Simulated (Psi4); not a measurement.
**KOH (SMILES [OH][K]) at HF/3-21G**

What is the energy change on altering one bond length of KOH at HF/3-21G? 

The calculation is run with Psi4 1.11.

## 1. The structure to begin with

KOH has 3 atoms, charge 0, and is taken as a singlet. SMILES: `[OH][K]`. The coordinates come from a PBE0-D4/def2-TZVP relaxation.

Bond lengths: O1–K2 2.210 Å, O1–H3 0.955 Å. Angles: K2–O1–H3 180.0°.

## 2. A single-point energy at HF/3-21G

File hko.json:

```json
{
 "schema_name": "qcschema_input",
 "schema_version": 1,
 "molecule": {
  "schema_name": "qcschema_molecule",
  "schema_version": 2,
  "symbols": ["O", "K", "H"],
  "geometry": [-0.69693099, 0.08843918, -0.37208707, 2.94721686, -0.59639756, 1.54844159, -2.27107286, 0.38550413, -1.2012989],
  "molecular_charge": 0,
  "molecular_multiplicity": 1,
  "fix_symmetry": "c1"
 },
 "driver": "energy",
 "model": {
  "method": "scf",
  "basis": "3-21G"
 },
 "keywords": {
  "puream": true,
  "e_convergence": 1e-09,
  "d_convergence": 1e-08,
  "scf_type": "pk",
  "scf_properties": ["WIBERG_LOWDIN_INDICES", "MULLIKEN_CHARGES", "DIPOLE"]
 }
}
```

Run with:

```
$ psi4 --qcschema hko.json -n 1 --memory 1600MB
```

stdout:

```text
Psi4 1.11 release

   => Loading Basis Set <=

    Name: 3-21G
    Role: ORBITAL
    Keyword: BASIS

         ---------------------------------------------------------
                                   SCF
                              RHF Reference
                        1 Threads,   1525 MiB Core
         ---------------------------------------------------------

  ==> Geometry <==

    Molecular point group: c1
    Full point group: C1

    Geometry (in Bohr), charge = 0, multiplicity = 1:

       Center              X                  Y                   Z               Mass
    ------------   -----------------  -----------------  -----------------  -----------------
         O           -2.832916152250     0.488317609052     0.000000000000    15.994914619570
         K            1.282183562191    -0.221048014023    -0.000000000000    38.963706486400
         H           -4.610296282249     0.796022571479     0.000000000000     1.007825032230

  Running in c1 symmetry.

  Rotational constants: A = 40145181.82519  B =      0.27339  C =      0.27339 [cm^-1]
  Rotational constants: A = 1203522273622.97681  B =   8195.93303  C =   8195.93298 [MHz]
  Nuclear repulsion =   44.012772963182229

  Charge       = 0
  Multiplicity = 1
  Electrons    = 28
  Nalpha       = 14
  Nbeta        = 14

  ==> Algorithm <==

  SCF Algorithm Type is PK.
  DIIS enabled.
  MOM disabled.
  Fractional occupation disabled.
  Guess Type is SAD.
  Energy threshold   = 1.00e-09
  Density threshold  = 1.00e-08
  Integral threshold = 1.00e-12

  ==> Primary Basis <==

  Basis Set: 3-21G
    Blend: 3-21G
    Number of shells: 16
    Number of basis functions: 28
    Number of Cartesian functions: 28
    Spherical Harmonics?: true
    Max angular momentum: 1

  ==> Integral Setup <==

  Using in-core PK algorithm.
   Calculation information:
      Number of atoms:                   3
      Number of AO shells:              16
      Number of primitives:             33
      Number of atomic orbitals:        28
      Number of basis functions:        28

      Integral cutoff                 1.00e-12
      Number of threads:                 1

  Performing in-core PK
  Using 165242 doubles for integral storage.
  We computed 8350 shell quartets total.
  Whereas there are 9316 unique shell quartets.

  ==> DiskJK: Disk-Based J/K Matrices <==

    J tasked:                  Yes
    K tasked:                  Yes
    wK tasked:                  No
    Memory [MiB]:             1144
    Schwarz Cutoff:          1E-12

  Minimum eigenvalue in the overlap matrix is 9.7917653905E-02.
  Reciprocal condition number of the overlap matrix is 3.1286153340E-02.
    Using symmetric orthogonalization.

  ==> Pre-Iterations <==

  SCF Guess: Superposition of Atomic Densities via on-the-fly atomic UHF (no occupation information).

   -------------------------
    Irrep   Nso     Nmo
   -------------------------
     A         28      28
   -------------------------
    Total      28      28
   -------------------------

  ==> Iterations <==

                        Total Energy        Delta E     RMS |[F,P]|

   @RHF iter SAD:  -670.37614391797172   -6.70376e+02   0.00000e+00
   @RHF iter   1:  -670.98439230447912   -6.08248e-01   2.21036e-02 DIIS/ADIIS
   @RHF iter   2:  -671.01498716703293   -3.05949e-02   1.95425e-02 DIIS/ADIIS
   @RHF iter   3:  -671.13590220472815   -1.20915e-01   1.93292e-03 DIIS/ADIIS
   @RHF iter   4:  -671.13759998034834   -1.69778e-03   2.97956e-04 DIIS/ADIIS
   @RHF iter   5:  -671.13771230188809   -1.12322e-04   4.95965e-05 DIIS
   @RHF iter   6:  -671.13771621352089   -3.91163e-06   1.38196e-05 DIIS
   @RHF iter   7:  -671.13771631835300   -1.04832e-07   6.02642e-07 DIIS
   @RHF iter   8:  -671.13771631870918   -3.56181e-10   8.36779e-08 DIIS
   @RHF iter   9:  -671.13771631871884   -9.66338e-12   1.15308e-08 DIIS
   @RHF iter  10:  -671.13771631871896   -1.13687e-13   2.31511e-09 DIIS
  Energy and wave function converged.

  ==> Post-Iterations <==

    Orbital Energies [Eh]
    ---------------------

    Doubly Occupied:

       1A   -132.567991     2A    -20.187169     3A    -14.366786
       4A    -11.382751     5A    -11.382751     6A    -11.381768
       7A     -1.701437     8A     -1.057479     9A     -0.908221
      10A     -0.908221    11A     -0.891054    12A     -0.397693
      13A     -0.253202    14A     -0.253202

    Virtual:

      15A     -0.002053    16A      0.034005    17A      0.034005
      18A      0.056244    19A      0.093536    20A      0.141927
      21A      0.141927    22A      0.219371    23A      0.474185
      24A      1.450018    25A      2.005185    26A      2.005185
      27A      2.177575    28A      3.183434

    Final Occupation by Irrep:
              A
    DOCC [    14 ]
    NA   [    14 ]
    NB   [    14 ]

  @RHF Final Energy:  -671.13771631871896

   => Energetics <=

    Nuclear Repulsion Energy =             44.0127729631822291
    One-Electron Energy =               -1015.0215252726471817
    Two-Electron Energy =                 299.8710359907460088
    Total Energy =                       -671.1377163187189581

Computation Completed

Properties will be evaluated at   0.000000,   0.000000,   0.000000 [a0]

Properties computed using the SCF density matrix

 Multipole Moments:

 ------------------------------------------------------------------------------------
     Multipole            Electronic (a.u.)      Nuclear  (a.u.)        Total (a.u.)
 ------------------------------------------------------------------------------------

 L = 1.  Multiply by 2.5417464519 to convert [e a0] to [Debye]
 Dipole X            :          5.7722973           -2.9121378            2.8601594
 Dipole Y            :         -0.9953076            0.5026512           -0.4926564
 Dipole Z            :          0.0000000            0.0000000            0.0000000
 Magnitude           :                                                    2.9022788

 ------------------------------------------------------------------------------------
  Mulliken Charges: (a.u.)
   Center  Symbol    Alpha    Beta     Spin     Total
       1     O     4.49567  4.49567  0.00000 -0.99134
       2     K     9.13321  9.13321  0.00000  0.73358
       3     H     0.37112  0.37112  0.00000  0.25776

   Total alpha = 14.00000, Total beta = 14.00000, Total charge =  0.00000

  Wiberg Bond Indices using Orthogonal Lowdin Orbitals:

  Irrep: 1 Size: 3 x 3

                 1                   2                   3

    1     0.00000000000000     0.60833293124416     0.97963646466620
    2     0.60833293124416     0.00000000000000     0.02014861400141
    3     0.97963646466620     0.02014861400141     0.00000000000000

  Atomic Valences:

 #  #
 Irrep: 1
      1:    1.587969395910351
      2:    0.628481545245564
      3:    0.999785078667605

	total time  =          0 seconds =       0.00 minutes

    Psi4 run time: 0:00:00.83
```

The result, in JSON:

```text
{
 "driver": "energy",
 "model": {
  "method": "scf",
  "basis": "3-21G"
 },
 "success": true,
 "return_result": -671.137716318719,
 "properties": {
  "calcinfo_nbasis": 28,
  "calcinfo_nmo": 28,
  "calcinfo_nalpha": 14,
  "calcinfo_nbeta": 14,
  "calcinfo_natom": 3,
  "nuclear_repulsion_energy": 44.01277296318223,
  "return_energy": -671.137716318719,
  "scf_one_electron_energy": -1015.0215252726472,
  "scf_two_electron_energy": 299.871035990746,
  "scf_dipole_moment": [2.8601594483701556, -0.4926563941344655, 8.303138358050686e-14],
  "scf_total_energy": -671.137716318719,
  "scf_iterations": 10
 }
}
```

Wall time 2.2 s (1 thread of Intel Xeon Platinum 8259CL at 2.50GHz (Skylake/Cascade Lake), shared host); peak memory 0.19 GiB.

## 3. The distorted shape: energy and gradient at HF/3-21G

File input.in:

```
memory 1600 mb

molecule system {
  O     -2.51900303     0.43085756    -1.33234951
  K      2.94721686    -0.59639756     1.54844159
  H     -4.09314490     0.72792250    -2.16156134
  units au
  symmetry c1
}

set {
  basis 3-21G
  reference rhf
  puream true
  e_convergence 1e-09
  d_convergence 1e-08
  scf_type pk
}

e, wfn = gradient("hf", return_wfn=True)
oeprop(wfn, "DIPOLE", "MULLIKEN_CHARGES", "LOWDIN_CHARGES", title="HF")
print_variables()
```

Run with:

```
$ psi4 -n 1 input.in input.out
```

input.out:

```text
Psi4 1.11 release

gradient() will perform analytic gradient computation.

   => Loading Basis Set <=

    Name: 3-21G
    Role: ORBITAL
    Keyword: BASIS

         ---------------------------------------------------------
                                   SCF
                              RHF Reference
                        1 Threads,   1525 MiB Core
         ---------------------------------------------------------

  ==> Geometry <==

    Molecular point group: c1
    Full point group: C1

    Geometry (in Bohr), charge = 0, multiplicity = 1:

       Center              X                  Y                   Z               Mass
    ------------   -----------------  -----------------  -----------------  -----------------
         O           -4.265380490421     0.735219068738    -0.000000000000    15.994914619570
         K            1.907273483924    -0.328789033786     0.000000000000    38.963706486400
         H           -6.042762640215     1.042912354449    -0.000000000000     1.007825032230

  Running in c1 symmetry.

  Rotational constants: A = 39188057.70789  B =      0.12451  C =      0.12451 [cm^-1]
  Rotational constants: A = 1174828414449.37793  B =   3732.69158  C =   3732.69157 [MHz]
  Nuclear repulsion =   31.057021153984532

  Charge       = 0
  Multiplicity = 1
  Electrons    = 28
  Nalpha       = 14
  Nbeta        = 14

  ==> Algorithm <==

  SCF Algorithm Type is PK.
  DIIS enabled.
  MOM disabled.
  Fractional occupation disabled.
  Guess Type is SAD.
  Energy threshold   = 1.00e-09
  Density threshold  = 1.00e-08
  Integral threshold = 1.00e-12

  ==> Primary Basis <==

  Basis Set: 3-21G
    Blend: 3-21G
    Number of shells: 16
    Number of basis functions: 28
    Number of Cartesian functions: 28
    Spherical Harmonics?: true
    Max angular momentum: 1

  ==> Integral Setup <==

  Using in-core PK algorithm.
   Calculation information:
      Number of atoms:                   3
      Number of AO shells:              16
      Number of primitives:             33
      Number of atomic orbitals:        28
      Number of basis functions:        28

      Integral cutoff                 1.00e-12
      Number of threads:                 1

  Performing in-core PK
  Using 165242 doubles for integral storage.
  We computed 7681 shell quartets total.
  Whereas there are 9316 unique shell quartets.

  ==> DiskJK: Disk-Based J/K Matrices <==

    J tasked:                  Yes
    K tasked:                  Yes
    wK tasked:                  No
    Memory [MiB]:             1144
    Schwarz Cutoff:          1E-12

  Minimum eigenvalue in the overlap matrix is 1.0354083866E-01.
  Reciprocal condition number of the overlap matrix is 3.5713271414E-02.
    Using symmetric orthogonalization.

  ==> Pre-Iterations <==

  SCF Guess: Superposition of Atomic Densities via on-the-fly atomic UHF (no occupation information).

   -------------------------
    Irrep   Nso     Nmo
   -------------------------
     A         28      28
   -------------------------
    Total      28      28
   -------------------------

  ==> Iterations <==

                        Total Energy        Delta E     RMS |[F,P]|

   @RHF iter SAD:  -670.31805756702522   -6.70318e+02   0.00000e+00
   @RHF iter   1:  -670.91868967215851   -6.00632e-01   2.18869e-02 ADIIS/DIIS
   @RHF iter   2:  -667.93355991194346    2.98513e+00   6.36117e-02 ADIIS/DIIS
   @RHF iter   3:  -671.06702473398423   -3.13346e+00   2.94641e-03 ADIIS/DIIS
   @RHF iter   4:  -671.07213761621267   -5.11288e-03   8.32548e-04 ADIIS/DIIS
   @RHF iter   5:  -671.07302667947067   -8.89063e-04   2.54118e-04 ADIIS/DIIS
   @RHF iter   6:  -671.07308073098909   -5.40515e-05   4.17575e-05 DIIS
   @RHF iter   7:  -671.07308388878323   -3.15779e-06   1.14483e-05 DIIS
   @RHF iter   8:  -671.07308445799208   -5.69209e-07   5.30240e-06 DIIS
   @RHF iter   9:  -671.07308452349105   -6.54990e-08   1.74499e-06 DIIS
   @RHF iter  10:  -671.07308452743337   -3.94232e-09   2.52600e-07 DIIS
   @RHF iter  11:  -671.07308452755865   -1.25283e-10   1.80977e-08 DIIS
   @RHF iter  12:  -671.07308452756001   -1.36424e-12   8.76956e-09 DIIS
  Energy and wave function converged.

  ==> Post-Iterations <==

    Orbital Energies [Eh]
    ---------------------

    Doubly Occupied:

       1A   -132.662112     2A    -20.130856     3A    -14.458266
       4A    -11.474430     5A    -11.474430     6A    -11.474042
       7A     -1.782454     8A     -0.991708     9A     -0.987704
      10A     -0.987704    11A     -0.981137    12A     -0.333579
      13A     -0.191494    14A     -0.191494

    Virtual:

      15A     -0.022126    16A      0.025770    17A      0.025770
      18A      0.052828    19A      0.084906    20A      0.107099
      21A      0.107099    22A      0.181218    23A      0.502125
      24A      1.481816    25A      2.051367    26A      2.051367
      27A      2.211127    28A      3.195058

    Final Occupation by Irrep:
              A
    DOCC [    14 ]
    NA   [    14 ]
    NB   [    14 ]

  @RHF Final Energy:  -671.07308452756001

   => Energetics <=

    Nuclear Repulsion Energy =             31.0570211539845324
    One-Electron Energy =                -988.0173929699049040
    Two-Electron Energy =                 285.8872872883603122
    Total Energy =                       -671.0730845275600132

Computation Completed

Properties will be evaluated at   0.000000,   0.000000,   0.000000 [a0]

Properties computed using the SCF density matrix

 Multipole Moments:

 ------------------------------------------------------------------------------------
     Multipole            Electronic (a.u.)      Nuclear  (a.u.)        Total (a.u.)
 ------------------------------------------------------------------------------------

 L = 1.  Multiply by 2.5417464519 to convert [e a0] to [Debye]
 Dipole X            :          8.5990470           -3.9276104            4.6714366
 Dipole Y            :         -1.4828259            0.6776733           -0.8051526
 Dipole Z            :          0.0000000           -0.0000000            0.0000000
 Magnitude           :                                                    4.7403155

 ------------------------------------------------------------------------------------

	total time  =          1 seconds =       0.02 minutes

         ------------------------------------------------------------
                                   SCF GRAD
         ------------------------------------------------------------

  ==> Geometry <==

    Molecular point group: c1
    Full point group: C1

    Geometry (in Bohr), charge = 0, multiplicity = 1:

       Center              X                  Y                   Z               Mass
    ------------   -----------------  -----------------  -----------------  -----------------
         O           -4.265380490421     0.735219068738    -0.000000000000    15.994914619570
         K            1.907273483924    -0.328789033786     0.000000000000    38.963706486400
         H           -6.042762640215     1.042912354449    -0.000000000000     1.007825032230

  Nuclear repulsion =   31.057021153984532

  ==> Basis Set <==

  Basis Set: 3-21G
    Blend: 3-21G
    Number of shells: 16
    Number of basis functions: 28
    Number of Cartesian functions: 28
    Spherical Harmonics?: true
    Max angular momentum: 1

  ==> DirectJKGrad: Integral-Direct SCF Gradients <==

    Gradient:                    1
    J tasked:                  Yes
    K tasked:                  Yes
    wK tasked:                  No
    Integrals threads:           1
    Schwarz Cutoff:          1E-12

  -Total Gradient:
     Atom            X                  Y                   Z
    ------   -----------------  -----------------  -----------------
       1       -0.061651352472     0.010666194299    -0.000000000000
       2        0.035111664538    -0.006056689757    -0.000000000000
       3        0.026539687940    -0.004609504544     0.000000000000

	total time  =          0 seconds =       0.00 minutes

Properties will be evaluated at   0.000000,   0.000000,   0.000000 [a0]

Properties computed using the HF density matrix

 Multipole Moments:

 ------------------------------------------------------------------------------------
     Multipole            Electronic (a.u.)      Nuclear  (a.u.)        Total (a.u.)
 ------------------------------------------------------------------------------------

 L = 1.  Multiply by 2.5417464519 to convert [e a0] to [Debye]
 Dipole X            :          8.5990470           -3.9276104            4.6714366
 Dipole Y            :         -1.4828259            0.6776733           -0.8051526
 Dipole Z            :          0.0000000           -0.0000000            0.0000000
 Magnitude           :                                                    4.7403155

 ------------------------------------------------------------------------------------
  Mulliken Charges: (a.u.)
   Center  Symbol    Alpha    Beta     Spin     Total
       1     O     4.48504  4.48504  0.00000 -0.97008
       2     K     9.12948  9.12948  0.00000  0.74104
       3     H     0.38548  0.38548  0.00000  0.22905

   Total alpha = 14.00000, Total beta = 14.00000, Total charge =  0.00000

  Lowdin Charges: (a.u.)
   Center  Symbol    Alpha    Beta     Spin     Total
       1     O     4.41836  4.41836  0.00000 -0.83673
       2     K     9.14149  9.14149  0.00000  0.71702
       3     H     0.44015  0.44015  0.00000  0.11971

  Total alpha = 14.00000, Total beta = 14.00000, Total charge = -0.00000

  Variable Map:
  ----------------------------------------------------------------------------
  "CURRENT ENERGY"           =>    -671.073084527560
  "CURRENT REFERENCE ENERGY" =>    -671.073084527560
  "DD SOLVATION ENERGY"      =>       0.000000000000
  "HF KINETIC ENERGY"        =>     670.662937703339
  "HF POTENTIAL ENERGY"      =>   -1341.736022230899
  "HF TOTAL ENERGY"          =>    -671.073084527560
  "HF VIRIAL RATIO"          =>       2.000611554331
  "NUCLEAR REPULSION ENERGY" =>      31.057021153985
  "ONE-ELECTRON ENERGY"      =>    -988.017392969905
  "PCM POLARIZATION ENERGY"  =>       0.000000000000
  "PE ENERGY"                =>       0.000000000000
  "SCF ITERATION ENERGY"     =>    -671.073084527560
  "SCF ITERATIONS"           =>      12.000000000000
  "SCF TOTAL ENERGY"         =>    -671.073084527560
  "TWO-ELECTRON ENERGY"      =>     285.887287288360

  Array Variable Map:
  ----------------------------------------------------------------------------
  "CURRENT DIPOLE"           =>       4.671436621511 ... 0.000000000000 1 by 3
  "CURRENT GRADIENT"         =>      -0.061651352472 ... 0.000000000000 3 by 3
  "HF DIPOLE"                =>       4.671436621511 ... 0.000000000000 1 by 3
  "HF TOTAL GRADIENT"        =>      -0.061651352472 ... 0.000000000000 3 by 3
  "SCF DIPOLE"               =>       4.671436621511 ... 0.000000000000 1 by 3
  "SCF TOTAL ENERGIES"       =>    -670.318057567025 ... -671.073084527560 1 by 13
  "SCF TOTAL GRADIENT"       =>      -0.061651352472 ... 0.000000000000 3 by 3

    Psi4 run time: 0:00:00.82
```

Run time: 2.2 s. Hardware: 1 thread of Intel Xeon Platinum 8259CL at 2.50GHz (Skylake/Cascade Lake), shared host; peak memory 0.19 GiB.

## 4. Outcome

Level: HF/3-21G.

| quantity | value |
| --- | --- |
| first shape: total energy | -671.13772 Eh |
| first shape: dipole moment | 7.38 D |
| first shape: HOMO energy | -6.89 eV |
| first shape: LUMO energy | -0.06 eV |
| first shape: HOMO–LUMO gap | 6.83 eV |
| distorted shape: total energy | -671.07308 Eh |
| distorted shape: dipole moment | 12.05 D |
| distorted shape: HOMO energy | -5.21 eV |
| distorted shape: LUMO energy | -0.60 eV |
| distorted shape: HOMO–LUMO gap | 4.61 eV |
| distorted shape: largest force on an atom | 3.217 eV/Å |
| energy change with the O1–K2 bond stretched from 2.210 to 3.315 Å | 1.759 eV |

What this shows: With the O1–K2 bond stretched from 2.210 to 3.315 Å the energy rises by 1.76 eV (170 kJ/mol). The first shape isn't relaxed at this level, so the change isn't measured from a minimum. Mulliken charges (first shape) run from -0.99 on O1 to +0.73 on K2; they depend strongly on the basis.
